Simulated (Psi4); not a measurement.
**C2HClFIn (SMILES C#[C][In]([F])[Cl]) at wB97X/def2-SVP (core potential)**

What is the energy change on altering one bond length of C2HClFIn at wB97X/def2-SVP (core potential)? 

Program for the calculation: Psi4 1.11.

2 further runs of the same task are left out: 2 set aside as unsound or not needed. Runs told in other sessions of the task aren't counted.

### 1 Starting point

The species is C2HClFIn (6 atoms), meant as a singlet with charge 0. As SMILES, `C#[C][In]([F])[Cl]`. The shape is that of a PBE0-D4/def2-TZVP optimisation.

Bond lengths: C1–C2 1.206 Å, C2–In3 2.048 Å, In3–F4 1.933 Å, In3–Cl5 2.293 Å, C1–H6 1.067 Å. Angles: C1–C2–In3 179.4°, C2–In3–F4 120.7°, C2–In3–Cl5 127.6°, F4–In3–Cl5 111.7°, C2–C1–H6 179.8°.

### 2 A single-point energy at wB97X/def2-SVP (core potential)

input.dat reads:

```
memory 2200 MB

molecule {
  0 1
  C      1.088300     0.340300     1.700800
  C      0.438900     0.120100     0.708700
  In    -0.655800    -0.235700    -0.984700
  F     -1.773600    -1.806600    -1.123700
  Cl    -0.759200     1.049500    -2.880900
  H      1.661500     0.532400     2.579900
  symmetry c1
  no_reorient
  no_com
}

set {
  basis def2-SVP
  puream true
  e_convergence 1e-09
  d_convergence 1e-08
  scf_type pk
  dft_radial_points 99
  dft_spherical_points 590
}

energy_value, wavefunction = energy("wb97x", return_wfn=True)
oeprop(wavefunction, "MAYER_INDICES", "DIPOLE", "WIBERG_LOWDIN_INDICES")
print_variables()
```

Launch:

```console
psi4 -n 1 input.dat output.dat
```

output.dat:

```text
Psi4 1.11 release

   => Loading Basis Set <=

    Name: DEF2-SVP
    Role: ORBITAL
    Keyword: BASIS

    !!!  WARNING: ECP capability is in beta. Please check occupations closely.  !!!

         ---------------------------------------------------------
                                   SCF
                              RKS Reference
                        1 Threads,   2098 MiB Core
         ---------------------------------------------------------

  ==> Geometry <==

    Molecular point group: c1
    Full point group: C1

    Geometry (in Angstrom), charge = 0, multiplicity = 1:

       Center              X                  Y                   Z               Mass
    ------------   -----------------  -----------------  -----------------  -----------------
         C            1.088300000000     0.340300000000     1.700800000000    12.000000000000
         C            0.438900000000     0.120100000000     0.708700000000    12.000000000000
         IN          -0.655800000000    -0.235700000000    -0.984700000000   114.903878776000
         F           -1.773600000000    -1.806600000000    -1.123700000000    18.998403162730
         CL          -0.759200000000     1.049500000000    -2.880900000000    34.968852682000
         H            1.661500000000     0.532400000000     2.579900000000     1.007825032230

  Running in c1 symmetry.

  Rotational constants: A =      0.11451  B =      0.02890  C =      0.02308 [cm^-1]
  Rotational constants: A =   3432.83745  B =    866.47796  C =    691.84921 [MHz]
  Nuclear repulsion =  274.588230394353843

  Charge       = 0
  Multiplicity = 1
  Electrons    = 60
  Nalpha       = 30
  Nbeta        = 30

  ==> Algorithm <==

  SCF Algorithm Type is PK.
  DIIS enabled.
  MOM disabled.
  Fractional occupation disabled.
  Guess Type is SAD.
  Energy threshold   = 1.00e-09
  Density threshold  = 1.00e-08
  Integral threshold = 1.00e-12

  ==> Primary Basis <==

  Basis Set: DEF2-SVP
    Blend: DEF2-SVP
    Number of shells: 39
    Number of basis functions: 91
    Number of Cartesian functions: 97
    Spherical Harmonics?: true
    Max angular momentum: 2

  Core potential: DEF2-SVP
    Number of shells: 4
    Number of ECP primitives: 18
    Number of ECP core electrons: 28
    Max angular momentum: 3

  ==> DFT Potential <==

   => LibXC <=

    Version 7.1.2

   => Composite Functional: WB97X <=

    wB97X Hyb-GGA Exchange-Correlation Functional

    Deriv               =              1
    GGA                 =           TRUE
    Meta                =          FALSE

    Exchange Hybrid     =           TRUE
    MP2 Hybrid          =          FALSE

   => Exchange-Correlation Functionals <=

    1.0000   wB97X range-separated functional

   => Exact (HF) Exchange <=

    0.8423            HF,LR [omega = 0.3000]
    0.1577               HF

   => LibXC Density Thresholds  <==

    XC_HYB_GGA_XC_WB97X:  1.00E-14

   => Molecular Quadrature <=

    Radial Scheme          =       TREUTLER
    Pruning Scheme         =           NONE
    Nuclear Scheme         =       TREUTLER

    Blocking Scheme        =         OCTREE
    BS radius alpha        =              1
    Pruning alpha          =              1
    Radial Points          =             99
    Spherical Points       =            590
    Total Points           =         334760
    Total Blocks           =           2546
    Max Points             =            256
    Max Functions          =             85
    Weights Tolerance      =       1.00E-15

  ==> Integral Setup <==

  Using in-core PK algorithm.
   Calculation information:
      Number of atoms:                   6
      Number of AO shells:              39
      Number of primitives:             82
      Number of atomic orbitals:        97
      Number of basis functions:        91

      Integral cutoff                 1.00e-12
      Number of threads:                 1

  Performing in-core PK
  Using 26290173 doubles for integral storage.
  We computed 230184 shell quartets total.
  Whereas there are 304590 unique shell quartets.

  Computing range-separated integrals for PK
  We computed 230184 wK shell quartets total.
  Whereas there are 304590 wK unique shell quartets.

  ==> DiskJK: Disk-Based J/K Matrices <==

    J tasked:                  Yes
    K tasked:                  Yes
    wK tasked:                 Yes
    Omega:               3.000E-01
    Memory [MiB]:              991
    Schwarz Cutoff:          1E-12

  Cached 100.0% of DFT collocation blocks in 0.568 [GiB].

  Minimum eigenvalue in the overlap matrix is 7.8913521662E-04.
  Reciprocal condition number of the overlap matrix is 1.8437548070E-04.
    Using symmetric orthogonalization.

  ==> Pre-Iterations <==

  SCF Guess: Superposition of Atomic Densities via on-the-fly atomic UHF (no occupation information).

   -------------------------
    Irrep   Nso     Nmo
   -------------------------
     A         91      91
   -------------------------
    Total      91      91
   -------------------------

  ==> Iterations <==

                        Total Energy        Delta E     RMS |[F,P]|

   @RKS iter SAD:  -824.68979917062393   -8.24690e+02   0.00000e+00
   @RKS iter   1:  -826.48236208136336   -1.79256e+00   7.29236e-03 ADIIS/DIIS
   @RKS iter   2:  -826.51800115439607   -3.56391e-02   7.72012e-03 ADIIS/DIIS
   @RKS iter   3:  -826.69283058329609   -1.74829e-01   1.11795e-03 ADIIS/DIIS
   @RKS iter   4:  -826.69711220188879   -4.28162e-03   2.29947e-04 ADIIS/DIIS
   @RKS iter   5:  -826.69728074974296   -1.68548e-04   7.65687e-05 DIIS
   @RKS iter   6:  -826.69730459255436   -2.38428e-05   4.38914e-05 DIIS
   @RKS iter   7:  -826.69731263131007   -8.03876e-06   7.82775e-06 DIIS
   @RKS iter   8:  -826.69731308115377   -4.49844e-07   1.68064e-06 DIIS
   @RKS iter   9:  -826.69731312945578   -4.83020e-08   6.49581e-07 DIIS
   @RKS iter  10:  -826.69731313636305   -6.90727e-09   2.59935e-07 DIIS
   @RKS iter  11:  -826.69731313805426   -1.69121e-09   6.75275e-08 DIIS
   @RKS iter  12:  -826.69731313815475   -1.00499e-10   1.96544e-08 DIIS
   @RKS iter  13:  -826.69731313816135   -6.59384e-12   6.17496e-09 DIIS
  Energy and wave function converged.

  ==> Post-Iterations <==

   Electrons on quadrature grid:
      Ntotal   =   59.9999981221 ; deviation = -1.878e-06

    Orbital Energies [Eh]
    ---------------------

    Doubly Occupied:

       1A   -101.466668     2A    -24.687547     3A    -10.306216
       4A    -10.295372     5A     -9.539046     6A     -7.305000
       7A     -7.298654     8A     -7.297921     9A     -4.835157
      10A     -3.252298    11A     -3.242449    12A     -3.240172
      13A     -1.210414    14A     -0.970634    15A     -0.945190
      16A     -0.936872    17A     -0.935001    18A     -0.928219
      19A     -0.895601    20A     -0.883904    21A     -0.676064
      22A     -0.588117    23A     -0.506518    24A     -0.485554
      25A     -0.479030    26A     -0.454186    27A     -0.432611
      28A     -0.424183    29A     -0.418763    30A     -0.416556

    Virtual:

      31A      0.001041    32A      0.015462    33A      0.064809
      34A      0.132335    35A      0.148632    36A      0.165674
      37A      0.176371    38A      0.206693    39A      0.236841
      40A      0.303603    41A      0.318198    42A      0.364080
      43A      0.419434    44A      0.463353    45A      0.471097
      46A      0.563926    47A      0.574827    48A      0.600463
      49A      0.639236    50A      0.673387    51A      0.709553
      52A      0.731435    53A      0.753581    54A      0.787287
      55A      0.899356    56A      0.900456    57A      0.926219
      58A      0.951257    59A      0.982748    60A      1.030716
      61A      1.070436    62A      1.095754    63A      1.126126
      64A      1.277370    65A      1.341952    66A      1.377409
      67A      1.387574    68A      1.423230    69A      1.434138
      70A      1.488960    71A      1.621675    72A      1.622108
      73A      1.829060    74A      1.900355    75A      1.922306
      76A      2.021086    77A      2.028927    78A      2.158643
      79A      2.703895    80A      2.778497    81A      2.790037
      82A      3.236694    83A      3.239126    84A      3.242932
      85A      3.266824    86A      3.310646    87A      3.689298
      88A     16.138559    89A     16.975146    90A     17.689434
      91A     61.837159

    Final Occupation by Irrep:
              A
    DOCC [    30 ]
    NA   [    30 ]
    NB   [    30 ]

  @RKS Final Energy:  -826.69731313816135

   => Energetics <=

    Nuclear Repulsion Energy =            274.5882303943538432
    One-Electron Energy =               -1759.5312659994569913
    Two-Electron Energy =                 706.7505230846787754
    DFT Exchange-Correlation Energy =     -48.5048006177369615
    Empirical Dispersion Energy =           0.0000000000000000
    VV10 Nonlocal Energy =                  0.0000000000000000
    Total Energy =                       -826.6973131381613484

Computation Completed

Properties will be evaluated at   0.000000,   0.000000,   0.000000 [a0]

Properties computed using the SCF density matrix

 Multipole Moments:

 ------------------------------------------------------------------------------------
     Multipole            Electronic (a.u.)      Nuclear  (a.u.)        Total (a.u.)
 ------------------------------------------------------------------------------------

 L = 1.  Multiply by 2.5417464519 to convert [e a0] to [Debye]
 Dipole X            :         60.8793746          -60.1233374            0.7560372
 Dipole Y            :          0.5730372           -0.1375721            0.4354652
 Dipole Z            :        119.4626575         -118.5432757            0.9193817
 Magnitude           :                                                    1.2674718

 ------------------------------------------------------------------------------------

	total time  =          9 seconds =       0.15 minutes

Properties will be evaluated at   0.000000,   0.000000,   0.000000 [a0]
OEProp: No title given, name of density matrix used for the following properties is 'SCF density'

 Multipole Moments:

 ------------------------------------------------------------------------------------
     Multipole            Electronic (a.u.)      Nuclear  (a.u.)        Total (a.u.)
 ------------------------------------------------------------------------------------

 L = 1.  Multiply by 2.5417464519 to convert [e a0] to [Debye]
 Dipole X            :         60.8793746          -60.1233374            0.7560372
 Dipole Y            :          0.5730372           -0.1375721            0.4354652
 Dipole Z            :        119.4626575         -118.5432757            0.9193817
 Magnitude           :                                                    1.2674718

 ------------------------------------------------------------------------------------

  Mayer Bond Indices:

  Irrep: 1 Size: 6 x 6

                 1                   2                   3                   4                   5

    1     0.00000000000000     2.47084926048477     0.07965893268869     0.00493786790267     0.00452198776199
    2     2.47084926048477     0.00000000000000     1.03221662792123     0.01584598516778     0.02824007221255
    3     0.07965893268869     1.03221662792123     0.00000000000000     0.94074144612117     1.12181410025844
    4     0.00493786790267     0.01584598516778     0.94074144612117     0.00000000000000     0.02428964965707
    5     0.00452198776199     0.02824007221255     1.12181410025844     0.02428964965707     0.00000000000000
    6     1.07108310631871    -0.07727497673624     0.00162191742088     0.00024931914012     0.00029237383308

                 6

    1     1.07108310631871
    2    -0.07727497673624
    3     0.00162191742088
    4     0.00024931914012
    5     0.00029237383308
    6     0.00000000000000

  Atomic Valences:

 #  #
 Irrep: 1
      1:    3.631051155156834
      2:    3.469876969050086
      3:    3.176053024410405
      4:    0.986064267988812
      5:    1.179158183723128
      6:    0.995971739976549

  Wiberg Bond Indices using Orthogonal Lowdin Orbitals:

  Irrep: 1 Size: 6 x 6

                 1                   2                   3                   4                   5

    1     0.00000000000000     2.97789993951664     0.18935963197863     0.00804897037123     0.01017446288333
    2     2.97789993951664     0.00000000000000     1.02372484924604     0.02102839518971     0.02759369992430
    3     0.18935963197863     1.02372484924604     0.00000000000000     1.18450541063176     1.46782705674244
    4     0.00804897037123     0.02102839518971     1.18450541063176     0.00000000000000     0.03136293185759
    5     0.01017446288333     0.02759369992430     1.46782705674244     0.03136293185759     0.00000000000000
    6     0.96868718981729     0.09244551052517     0.01426531712004     0.00038096574796     0.00051861943898

                 6

    1     0.96868718981729
    2     0.09244551052517
    3     0.01426531712004
    4     0.00038096574796
    5     0.00051861943898
    6     0.00000000000000

  Atomic Valences:

 #  #
 Irrep: 1
      1:    4.154170194567113
      2:    4.142692394401857
      3:    3.879682265718910
      4:    1.245326673798255
      5:    1.537476770846640
      6:    1.076297602649432

  Variable Map:
  ----------------------------------------------------------------------------
  "CURRENT ENERGY"              =>    -826.697313138161
  "CURRENT REFERENCE ENERGY"    =>    -826.697313138161
  "DD SOLVATION ENERGY"         =>       0.000000000000
  "DFT FUNCTIONAL TOTAL ENERGY" =>    -826.697313138161
  "DFT TOTAL ENERGY"            =>    -826.697313138161
  "DFT VV10 ENERGY"             =>       0.000000000000
  "DFT XC ENERGY"               =>     -48.504800617737
  "GRID ELECTRONS ALPHA"        =>      29.999999061043
  "GRID ELECTRONS BETA"         =>      29.999999061043
  "GRID ELECTRONS TOTAL"        =>      59.999998122086
  "NUCLEAR REPULSION ENERGY"    =>     274.588230394354
  "ONE-ELECTRON ENERGY"         =>   -1759.531265999457
  "PCM POLARIZATION ENERGY"     =>       0.000000000000
  "PE ENERGY"                   =>       0.000000000000
  "SCF ITERATION ENERGY"        =>    -826.697313138161
  "SCF ITERATIONS"              =>      13.000000000000
  "SCF TOTAL ENERGY"            =>    -826.697313138161
  "TWO-ELECTRON ENERGY"         =>     706.750523084679
  "XC GRID RADIAL POINTS"       =>      99.000000000000
  "XC GRID SPHERICAL POINTS"    =>     590.000000000000
  "XC GRID TOTAL POINTS"        =>  334760.000000000000

  Array Variable Map:
  ----------------------------------------------------------------------------
  "CURRENT DIPOLE"              =>       0.756037177932 ... 0.919381720872 1 by 3
  "DIPOLE"                      =>       0.756037177932 ... 0.919381720872 1 by 3
  "SCF DIPOLE"                  =>       0.756037177932 ... 0.919381720872 1 by 3
  "SCF TOTAL ENERGIES"          =>    -824.689799170624 ... -826.697313138161 1 by 14

    Psi4 run time: 0:00:08.94
```

Wall time 9.9 s (1 thread of Intel Xeon 6975P-C (Granite Rapids), shared host); peak memory 1 GiB.

(Part 1 of 2 ends here.)
